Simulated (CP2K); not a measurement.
**PM6 run of GePH5S (SMILES [PH2][GeH2][SH])**

What is the energy change on altering one bond length of GePH5S at PM6? 

Program for the calculation: CP2K 2026.2.

4 further runs of the same task are left out: 1 that didn't finish, 3 set aside as unsound or not needed.

### 1 The system as given

GePH5S: 8 atoms, total charge 0, spin state singlet. SMILES: `[PH2][GeH2][SH]`. Geometry: a GFN2-xTB relaxation, a rough one for these elements and not checked as a minimum. This is one conformer, not always the lowest.

Bond lengths: P1–Ge2 2.314 Å, Ge2–S3 2.227 Å, P1–H4 1.389 Å, P1–H5 1.391 Å, Ge2–H6 1.521 Å, Ge2–H7 1.512 Å, S3–H8 1.327 Å. Angles: P1–Ge2–S3 115.4°, P1–Ge2–H6 111.8°, P1–Ge2–H7 112.0°, S3–Ge2–H6 107.7°, S3–Ge2–H7 103.9°, Ge2–P1–H4 92.3°, Ge2–P1–H5 92.8°, Ge2–S3–H8 94.3°, H6–Ge2–H7 105.2°, H4–P1–H5 92.1°.

### 2 Energy and gradient at PM6

Input file mol.inp:

```
&GLOBAL
   PROJECT_NAME mol
   RUN_TYPE ENERGY_FORCE
   PRINT_LEVEL MEDIUM
&END GLOBAL

&FORCE_EVAL
   METHOD Quickstep
   &DFT
      ! Quickstep
      &QS
         METHOD PM6
         EPS_DEFAULT 1.0E-10
         &SE
            &COULOMB
               CUTOFF [angstrom] 50
               RC_RANGE [angstrom] 0
            &END COULOMB
            &EXCHANGE
               CUTOFF [angstrom] 50
               RC_RANGE [angstrom] 0
            &END EXCHANGE
         &END SE
      &END QS
      &POISSON
         PERIODIC NONE
         POISSON_SOLVER ANALYTIC
      &END POISSON
      ! SCF settings
      &SCF
         SCF_GUESS ATOMIC
         EPS_SCF 1.0E-07
         MAX_SCF 80
         ADDED_MOS 8
         &DIAGONALIZATION
            ALGORITHM STANDARD
         &END DIAGONALIZATION
         &MIXING
            METHOD DIRECT_P_MIXING
            ALPHA 0.4
         &END MIXING
      &END SCF
      ! extra output
      &PRINT
         &MOMENTS
            PERIODIC F
            REFERENCE COM
            MAX_MOMENT 1
         &END MOMENTS
         &MO ON
            ENERGIES T
            OCCUPATION_NUMBERS T
            NDIGITS 6
            &EACH
               QS_SCF 0
            &END EACH
            ADD_LAST NUMERIC
         &END MO
         &HIRSHFELD OFF
         &END HIRSHFELD
      &END PRINT
   &END DFT
   ! structure
   &SUBSYS
      &CELL
         ABC 13.6 12.7 13.7
         PERIODIC NONE
      &END CELL
      &COORD
         UNIT bohr
         P     -0.4611121     1.4076759    -3.1764973
         Ge     1.4963040     0.1549009     0.5269879
         S     -0.6517098    -2.6101842     2.8611776
         H     -1.1943825    -1.0477209    -3.7464198
         H     -2.7356998     1.9082265    -1.9586822
         H      2.1408518     2.3982892     2.2027971
         H      3.9875300    -1.1525629     0.0311994
         H     -2.5817816    -1.0586057     3.2594374
      &END COORD
      &TOPOLOGY
         &CENTER_COORDINATES
         &END CENTER_COORDINATES
      &END TOPOLOGY
   &END SUBSYS
   &PRINT
      &FORCES ON
      &END FORCES
   &END PRINT
&END FORCE_EVAL
```

Command:

```console
$ OMP_NUM_THREADS=1 cp2k.psmp -i mol.inp -o mol.out
```

Output:

```text
CP2K| version string:                                       CP2K version 2026.2
[...]
 GLOBAL| Method name                                                        CP2K
[...]
 GLOBAL| Run type                                                   ENERGY_FORCE
[...]
                             - Atoms:                                          8
[...]
                             - Spherical basis functions:                     27
[...]
 Number of electrons:                                                         20
[...]
     1 P_Mix/Diag. 0.40E+00    0.0     0.84298941       -13.1708292352 -1.32E+01
[...]
    27 DIIS/Diag.  0.79E-07    0.0     0.00000006       -17.1731563063 -1.78E-13
  *** SCF run converged in    27 steps ***
  Core-core repulsion energy [eV]:                            787.05325787242180
  Core Hamiltonian energy [eV]:                              -712.13423965258107
  Two-electron integral energy [eV]:                        -1084.44873300008885
  Electronic energy [eV]:                                   -1254.35860615262550
  Total energy [eV]:                                         -467.30534828020370
  Atomic reference energy [eV]:                               465.65261181338678
  Heat of formation [kcal/mol]:                               -38.11301136624208
[...]
 SE_DIPOLE| Moment [Debye]          0.54426373      -0.77590578       0.02006507
 SE_DIPOLE| Derivative [a.u.]       0.00000000       0.00000000       0.00000000
 ENERGY| Total FORCE_EVAL ( QS ) energy [hartree]            -17.173156306330672
 FORCES| Atomic forces [hartree/bohr]
 FORCES|   Atom     x               y               z               |f|
 FORCES|      1  3.75847996E-02  1.14515233E-02  1.40681688E-02   4.17332951E-02
 FORCES|      2  1.72389576E-02  7.72335734E-03  7.16235688E-04   1.89035685E-02
 FORCES|      3  5.77589006E-03 -4.19663690E-03 -4.40079628E-03   8.38687517E-03
 FORCES|      4 -8.01525980E-03 -3.98203564E-02 -2.53794569E-02   4.78959498E-02
 FORCES|      5 -3.90652444E-02  2.19499705E-02  1.23228985E-02   4.64730928E-02
 FORCES|      6 -3.62889867E-03  4.61242452E-03  1.30682952E-03   6.01258421E-03
 FORCES|      7  4.65451709E-03 -5.35153346E-03 -5.45158681E-03   8.94557089E-03
 FORCES|      8 -1.45447614E-02  3.63125102E-03  6.81770753E-03   1.64686735E-02
 FORCES| Sum    -1.38777878E-16 -6.93889390E-17 -8.32667268E-17
 FORCES| Total atomic force                                       1.76089387E-16
[...]
```

Wall time 1.3 s (1 thread of AMD EPYC 7R43 (Zen 3), shared host); peak memory 0.18 GiB.

### 3 The distorted shape

Input file calc.inp:

```
&GLOBAL
  PROJECT_NAME calc
  RUN_TYPE ENERGY_FORCE
  PRINT_LEVEL MEDIUM
&END

&FORCE_EVAL
  METHOD Quickstep
  &DFT
    CHARGE 0
    MULTIPLICITY 1
    ! Quickstep
    &QS
      METHOD PM6
      EPS_DEFAULT 1.0E-10
      &SE
        &COULOMB
          CUTOFF [angstrom] 50
          RC_RANGE [angstrom] 0
        &END
        &EXCHANGE
          CUTOFF [angstrom] 50
          RC_RANGE [angstrom] 0
        &END
      &END
    &END
    &POISSON
      PERIODIC NONE
      POISSON_SOLVER ANALYTIC
    &END
    &SCF
      SCF_GUESS ATOMIC
      EPS_SCF 1.0E-07
      MAX_SCF 80
      ADDED_MOS 8
      &DIAGONALIZATION
        ALGORITHM STANDARD
      &END
      &MIXING
        METHOD DIRECT_P_MIXING
        ALPHA 0.4
      &END
    &END
    &PRINT
      &MOMENTS
        PERIODIC F
        REFERENCE COM
        MAX_MOMENT 1
      &END
      &MO ON
        ENERGIES T
        OCCUPATION_NUMBERS T
        NDIGITS 6
        &EACH
          QS_SCF 0
        &END
        ADD_LAST NUMERIC
      &END
      &HIRSHFELD OFF
      &END
    &END
  &END
  &SUBSYS
    &CELL
      ABC [angstrom] 13.6 12.7 13.7
      PERIODIC NONE
    &END
    &COORD
      UNIT bohr
      P     -0.5344164     1.1622099    -3.2334726
      Ge     1.4229997    -0.0905651     0.4700127
      S     -0.7250142    -2.8556502     2.8042024
      H     -1.1943825    -1.0477209    -3.7464198
      H     -2.8090042     1.6627606    -2.0156575
      H      2.0675475     2.1528232     2.1458218
      H      3.9142256    -1.3980288    -0.0257759
      H     -2.6550860    -1.3040717     3.2024622
    &END
    &TOPOLOGY
      &CENTER_COORDINATES
      &END
    &END
  &END
  &PRINT
    &FORCES ON
    &END
  &END
&END
```

Command:

```console
$ OMP_NUM_THREADS=1 cp2k.psmp -i calc.inp -o calc.out
```

Output:

```text
CP2K| version string:                                       CP2K version 2026.2
[...]
 GLOBAL| Method name                                                        CP2K
[...]
 GLOBAL| Run type                                                   ENERGY_FORCE
[...]
                             - Atoms:                                          8
[...]
                             - Spherical basis functions:                     27
[...]
 Number of electrons:                                                         20
[...]
     1 P_Mix/Diag. 0.40E+00    0.0     0.83294062       -13.0808416337 -1.31E+01
[...]
    27 DIIS/Diag.  0.68E-07    0.0     0.00000006       -17.1472115469 -1.39E-13
  *** SCF run converged in    27 steps ***
  Core-core repulsion energy [eV]:                            792.32537544582976
  Core Hamiltonian energy [eV]:                              -713.18556344953356
  Two-electron integral energy [eV]:                        -1091.47833493900134
  Electronic energy [eV]:                                   -1258.92473091903435
  Total energy [eV]:                                         -466.59935547320453
  Atomic reference energy [eV]:                               465.65261181338678
  Heat of formation [kcal/mol]:                               -21.83242918155320
[...]
 SE_DIPOLE| Moment [Debye]          0.53192695      -0.75408591       0.04572174
 SE_DIPOLE| Derivative [a.u.]       0.00000000       0.00000000       0.00000000
 ENERGY| Total FORCE_EVAL ( QS ) energy [hartree]            -17.147211546934336
 FORCES| Atomic forces [hartree/bohr]
 FORCES|   Atom     x               y               z               |f|
 FORCES|      1  6.79963601E-02  1.16858638E-01  4.08335075E-02   1.41233217E-01
 FORCES|      2  1.83801244E-02  8.26185281E-03  2.59127695E-03   2.03175269E-02
 FORCES|      3  5.78258064E-03 -4.17594544E-03 -4.45627297E-03   8.41041782E-03
 FORCES|      4 -3.90698908E-02 -1.47671745E-01 -5.48992388E-02   1.62318597E-01
 FORCES|      5 -3.95315642E-02  2.38270845E-02  1.32710740E-02   4.80270333E-02
 FORCES|      6 -3.62763066E-03  4.60375411E-03  1.33057311E-03   6.01038110E-03
 FORCES|      7  4.61622916E-03 -5.33750430E-03 -5.48810136E-03   8.93967450E-03
 FORCES|      8 -1.45462087E-02  3.63386462E-03  6.81718157E-03   1.64703104E-02
 FORCES| Sum     1.11022302E-16 -1.80411242E-16 -1.87350135E-16
 FORCES| Total atomic force                                       2.82797173E-16
[...]
```

Wall time 1.2 s (1 thread of AMD EPYC 7R43 (Zen 3), shared host); peak memory 0.18 GiB.

### 4 Outcome

Level: PM6.

| quantity | value |
| --- | --- |
| first shape: total energy | -17.17316 Eh |
| first shape: dipole moment | 0.95 D |
| first shape: HOMO energy | -9.36 eV |
| first shape: LUMO energy | -1.06 eV |
| first shape: HOMO–LUMO gap | 8.30 eV |
| first shape: heat of formation at this unrelaxed shape | -38.1 kcal/mol |
| first shape: largest force on an atom | 2.463 eV/Å |
| distorted shape: total energy | -17.14721 Eh |
| distorted shape: dipole moment | 0.92 D |
| distorted shape: HOMO energy | -9.36 eV |
| distorted shape: LUMO energy | -1.06 eV |
| distorted shape: HOMO–LUMO gap | 8.30 eV |
| distorted shape: heat of formation at this unrelaxed shape | -21.8 kcal/mol |
| distorted shape: largest force on an atom | 8.347 eV/Å |
| energy change with the P1–H4 bond shortened from 1.389 to 1.250 Å | 0.706 eV |

In words: With the P1–H4 bond shortened from 1.389 to 1.250 Å the energy rises by 0.71 eV (16.3 kcal/mol). The first shape isn't relaxed at this level, so the change isn't measured from a minimum. The largest force (first shape) is 2.46 eV/Å: the shape isn't a stationary point for this species at this level.
